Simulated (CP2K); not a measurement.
# BSiH4OF (SMILES O[SiH2]BF), run twice

Aim: energy and forces of BSiH4OF at GFN2-xTB.

The results are computed with CP2K 2026.2.

1 further run of the same task is left out (set aside as unsound or not needed).

## (1) The system as given

The species is BSiH4OF (8 atoms), meant as a singlet with charge 0. As SMILES, `O[SiH2]BF`. The shape is that of a GFN2-xTB optimisation. This is one conformer, not always the lowest.

Bond lengths: O1–Si2 1.638 Å, Si2–B3 1.977 Å, B3–F4 1.318 Å, O1–H5 0.953 Å, Si2–H6 1.477 Å, Si2–H7 1.463 Å, B3–H8 1.184 Å. Angles: O1–Si2–B3 112.4°, Si2–B3–F4 120.4°, O1–Si2–H6 108.3°, O1–Si2–H7 99.0°, B3–Si2–H6 112.3°, B3–Si2–H7 116.3°, Si2–O1–H5 123.0°, Si2–B3–H8 126.5°, F4–B3–H8 113.1°, H6–Si2–H7 107.6°.

## (2) Try one

The input, job.inp:

```
&GLOBAL
  PROJECT job
  RUN_TYPE ENERGY_FORCE
  PRINT_LEVEL MEDIUM
&END GLOBAL

&FORCE_EVAL
  METHOD Quickstep
  &DFT
    &QS
      METHOD XTB
      EPS_DEFAULT 1.0E-10
      &XTB
        GFN_TYPE TBLITE
        &TBLITE
          METHOD GFN2
        &END TBLITE
        CHECK_ATOMIC_CHARGES F
      &END XTB
    &END QS
    &POISSON
      PERIODIC NONE
      POISSON_SOLVER ANALYTIC
    &END POISSON
    &SCF
      SCF_GUESS ATOMIC
      EPS_SCF 1.0E-06
      MAX_SCF 67
      ADDED_MOS 8
      &DIAGONALIZATION
        ALGORITHM STANDARD
      &END DIAGONALIZATION
      &MIXING
        METHOD DIRECT_P_MIXING
        ALPHA 0.4
      &END MIXING
      &SMEAR ON
        METHOD FERMI_DIRAC
        ELECTRONIC_TEMPERATURE [K] 300
      &END SMEAR
    &END SCF
    &PRINT
      &MOMENTS
        PERIODIC F
        REFERENCE COM
        MAX_MOMENT 1
      &END MOMENTS
      &MO ON
        ENERGIES T
        OCCUPATION_NUMBERS T
        NDIGITS 6
        &EACH
          QS_SCF 0
        &END EACH
        ADD_LAST NUMERIC
      &END MO
      &HIRSHFELD OFF
      &END HIRSHFELD
    &END PRINT
  &END DFT
  &SUBSYS
    &CELL
      ABC 11.8 11.1 10.2
      PERIODIC NONE
    &END CELL
    &COORD
      O     -1.212070     0.914430    -0.894770
      Si     0.109200     0.689350     0.046020
      B      0.576130    -1.221830     0.241750
      F      1.772430    -1.576420     0.665410
      H     -2.044570     0.480610    -0.731730
      H     -0.132060     1.343360     1.348460
      H      1.061230     1.516030    -0.695620
      H      1.411230     1.516030    -0.695620
    &END COORD
    &TOPOLOGY
      &CENTER_COORDINATES
      &END CENTER_COORDINATES
    &END TOPOLOGY
  &END SUBSYS
  &PRINT
    &FORCES ON
    &END FORCES
  &END PRINT
&END FORCE_EVAL
```

Launch:

```bash
OMP_NUM_THREADS=1 cp2k.psmp job.inp > job.out
```

The program printed:

```text
CP2K| version string:                                       CP2K version 2026.2
[...]
 GLOBAL| Method name                                                        CP2K
[...]
 GLOBAL| Run type                                                   ENERGY_FORCE
[...]
                             - Atoms:                                          8
[...]
                             - Spherical basis functions:                     25
[...]
 *** WARNING in particle_methods.F:720 :: The distance between the atoms 7 ***
 *** and 8 is only 0.350 angstrom and thus smaller than the threshold of   ***
 *** 0.500 angstrom                                                        ***
[...]
 Number of electrons:                                                         24
[...]
  *** SCF run converged in    24 steps ***
[...]
  Fermi energy:                                                -0.23189458325710
[...]
 TB_DIPOLE| Moment [Debye]         -1.49835208       1.93392638      -0.90235342
 TB_DIPOLE| Derivative [a.u.]       0.00000000       0.00000000       0.00000000
[...]
 ENERGY| Total FORCE_EVAL ( QS ) energy [hartree]            -13.287550115997979
 FORCES| Atomic forces [hartree/bohr]
 FORCES|   Atom     x               y               z               |f|
 FORCES|      1  1.52885362E-03  9.49809865E-03 -9.17736849E-03   1.32956897E-02
 FORCES|      2 -7.15735609E-02 -1.06804957E-01  8.94999131E-02   1.56653464E-01
 FORCES|      3 -3.80035076E-02  2.24124625E-02 -1.80254083E-02   4.76602603E-02
 FORCES|      4  3.15889275E-02 -1.14862464E-02  1.10033669E-02   3.53676163E-02
 FORCES|      5  6.08345983E-03 -5.18853757E-04 -3.46687794E-05   6.10564449E-03
 FORCES|      6  4.17938737E-03  1.23155245E-02 -1.49014167E-02   1.97785652E-02
 FORCES|      7 -1.49028064E+00  4.70824674E-02 -3.60551544E-02   1.49146006E+00
 FORCES|      8  1.55647708E+00  2.75015038E-02 -2.23092632E-02   1.55687987E+00
 FORCES| Sum    -2.22044605E-16  8.32667268E-17 -4.85722573E-17
 FORCES| Total atomic force                                       2.42066971E-16
[...]
```

Wall time 0.22 s (1 thread of Arm Neoverse V2, shared host).

## (3) Reading the log

The run finished; that doesn't make the result usable.

Cause: two atoms lie on top of or far too near each other. As the program read them, the closest atoms are 0.35 Å apart, against 0.95 Å in the sound input.

## (4) Try two

The input, mol.inp:

```
&FORCE_EVAL
    METHOD Quickstep
    &DFT
        ! Quickstep
        &QS
            METHOD XTB
            EPS_DEFAULT 1.0E-10
            &XTB
                GFN_TYPE TBLITE
                &TBLITE
                    METHOD GFN2
                &END TBLITE
                CHECK_ATOMIC_CHARGES F
            &END XTB
        &END QS
        &POISSON
            PERIODIC NONE
            POISSON_SOLVER ANALYTIC
        &END POISSON
        &SCF
            SCF_GUESS ATOMIC
            EPS_SCF 1.0E-06
            MAX_SCF 150
            ADDED_MOS 8
            &DIAGONALIZATION
                ALGORITHM STANDARD
            &END DIAGONALIZATION
            &MIXING
                METHOD DIRECT_P_MIXING
                ALPHA 0.4
            &END MIXING
            &SMEAR ON
                METHOD FERMI_DIRAC
                ELECTRONIC_TEMPERATURE [K] 300
            &END SMEAR
        &END SCF
        ! extra output
        &PRINT
            &MOMENTS
                PERIODIC F
                REFERENCE COM
                MAX_MOMENT 1
            &END MOMENTS
            &MO ON
                ENERGIES T
                OCCUPATION_NUMBERS T
                NDIGITS 6
                &EACH
                    QS_SCF 0
                &END EACH
                ADD_LAST NUMERIC
            &END MO
            &HIRSHFELD OFF
            &END HIRSHFELD
        &END PRINT
    &END DFT
    ! structure
    &SUBSYS
        &CELL
            ABC 11.8 11.7 10.2
            PERIODIC NONE
        &END CELL
        &COORD
            O     -1.212070     0.914430    -0.894770
            Si     0.109200     0.689350     0.046020
            B      0.576130    -1.221830     0.241750
            F      1.772430    -1.576420     0.665410
            H     -2.044570     0.480610    -0.731730
            H     -0.132060     1.343360     1.348460
            H      1.061230     1.516030    -0.695620
            H     -0.130270    -2.145540     0.020470
        &END COORD
        &TOPOLOGY
            &CENTER_COORDINATES
            &END CENTER_COORDINATES
        &END TOPOLOGY
    &END SUBSYS
    &PRINT
        &FORCES ON
        &END FORCES
    &END PRINT
&END FORCE_EVAL

&GLOBAL
    PROJECT_NAME mol
    RUN_TYPE ENERGY_FORCE
    PRINT_LEVEL MEDIUM
&END GLOBAL
```

Launch:

```bash
OMP_NUM_THREADS=1 cp2k.psmp mol.inp > mol.out
```

The program printed:

```text
CP2K| version string:                                       CP2K version 2026.2
[...]
 GLOBAL| Method name                                                        CP2K
[...]
 GLOBAL| Run type                                                   ENERGY_FORCE
[...]
                             - Atoms:                                          8
[...]
                             - Spherical basis functions:                     25
[...]
 Number of electrons:                                                         24
[...]
  *** SCF run converged in    18 steps ***
[...]
  Fermi energy:                                                -0.30631745547406
[...]
 TB_DIPOLE| Moment [Debye]         -1.49743207       0.01986443       0.27608064
 TB_DIPOLE| Derivative [a.u.]       0.00000000       0.00000000       0.00000000
[...]
 ENERGY| Total FORCE_EVAL ( QS ) energy [hartree]            -13.875887154737928
 FORCES| Atomic forces [hartree/bohr]
 FORCES|   Atom     x               y               z               |f|
 FORCES|      1 -2.89456828E-04 -2.45310691E-04 -9.19699550E-06   3.79535473E-04
 FORCES|      2  1.08359751E-04  4.01898097E-05  7.38866933E-06   1.15808674E-04
 FORCES|      3  1.40638583E-04 -4.65470337E-05  2.52592025E-04   2.92828565E-04
 FORCES|      4 -2.14830171E-04  1.25897732E-05 -8.48958376E-05   2.31339162E-04
 FORCES|      5  1.33182396E-04  1.82271799E-04 -2.91299299E-05   2.27616151E-04
 FORCES|      6  2.68485098E-05 -3.84495014E-05 -2.12151637E-05   5.14712523E-05
 FORCES|      7  3.28362254E-05  6.34024141E-05 -1.02399761E-05   7.21314143E-05
 FORCES|      8  6.24215342E-05  3.18534298E-05 -1.05302792E-04   1.26490185E-04
 FORCES| Sum    -1.21566169E-17 -4.16333634E-17 -1.04083409E-17
 FORCES| Total atomic force                                       4.46032941E-17
[...]
```

It took 0.22 s on 1 thread of Arm Neoverse V2, shared host.

## (5) Results

At GFN2-xTB:

| quantity | value |
| --- | --- |
| total energy | -13.87589 Eh |
| dipole moment (from atomic charges alone) | 1.52 D |
| HOMO energy | -10.30 eV |
| LUMO energy | -7.44 eV |
| HOMO–LUMO gap | 2.87 eV |
| largest force on an atom | 0.020 eV/Å |

**Reading.** The first attempt's energy was +16.009 eV off this one. The dipole comes from point charges on the atoms alone, without atomic dipoles, so it is partial.
